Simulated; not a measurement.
# B5Ir3W2: the cost of one run

Method: DFT PBE, scalar-relativistic, plane waves, PAW.

### 1 The structure to begin with

Symmetry: Imm2, No. 44, orthorhombic system. Conventional cell: a = 2.884 Å, b = 15.729 Å, c = 4.709 Å, α = 90.00°, β = 90.00°, γ = 90.00°. B (site symmetry m) has 3 B at 1.77 to 1.89 Å and 1 Ir at 2.20 Å and 3 W at 2.22 to 2.29 Å as nearest neighbours. B (site symmetry m) is surrounded by 3 B at 1.77 to 1.89 Å and 1 Ir at 2.21 Å and 3 W at 2.21 to 2.30 Å. B (site symmetry mm2) has 6 Ir at 2.17 to 2.20 Å as nearest neighbours. Around Ir (site symmetry mm2) lie 2 B at 2.17 Å. Around Ir (site symmetry m) lie 4 B at 2.20 to 2.21 Å. Around W (site symmetry m) lie 6 B at 2.21 to 2.30 Å.

Structure file:

```xyz
10
Lattice="-2.8845 0.0000 0.0000 0.0000 0.0000 4.7092 1.4422 7.8646 -2.3546" Properties=species:S:1:pos:R:3 pbc="T T T"
B    -1.4422    4.3906    0.9426
B     0.0000    3.4740    3.2972
B    -1.4422    4.3799   -0.9433
B     0.0000    3.4847    1.4113
B    -1.4422    0.0000    1.6245
Ir    0.0000    0.0000    0.0091
Ir    0.0000    1.4907    2.3545
Ir   -1.4422    6.3739   -0.0001
W     0.0000    5.4798    2.3545
W    -1.4422    2.3848   -0.0001
```

The structure comes from the Materials Project (structure only).

### 2 The base run

The input, input.yaml:

```yaml
crystal:
  lattice:
    - [-2.884486829, 0.0, 0.0]
    - [0.0, 0.0, 4.7092091144]
    - [1.4422434145, 7.8646009918, -2.3546045572]
  atoms:
    - { symbol: B, position: [0.77913525, 0.47928895, 0.55827051] }
    - { symbol: B, position: [0.22086474, 0.92101844, 0.44172948] }
    - { symbol: B, position: [0.77845937, 0.07814265, 0.55691875] }
    - { symbol: B, position: [0.22154062, 0.5212239, 0.44308125] }
    - { symbol: B, position: [0.5, 0.34495547, 0.0] }
    - { symbol: Ir, position: [0.0, 0.00193311, 0.0] }
    - { symbol: Ir, position: [0.09477244, 0.59475712, 0.18954488] }
    - { symbol: Ir, position: [0.90522756, 0.40521224, 0.81045512] }
    - { symbol: W, position: [0.34838166, 0.84836359, 0.69676332] }
    - { symbol: W, position: [0.65161834, 0.15160027, 0.30323668] }
basis:
  ecutwfc: 420
  fft_grid_basis: typed
kpoints:
  mp_grid: { grid: [12, 12, 12] }
hamiltonian:
  xc: pbe
scf:
  occupations: { method: gaussian, width: 0.05 }
output:
  forces: true
  stress: true
  eigenvalues: true
  bader: true
  write_density: true
  volumetric_format: npy
  elf: true
```

The run is started by

```bash
> dft run input.yaml --threads 2 --pin off --max-ram 4096MiB --backend cpu --events-out ev --progress --plain --runs-dir out
```

**Question.** How long does this run take on 2 threads of Intel Xeon Platinum 8259CL at 2.50GHz (Skylake/Cascade Lake), shared host, and how much memory does it need?

About 3.4 min, with a peak of 1.4 GiB.
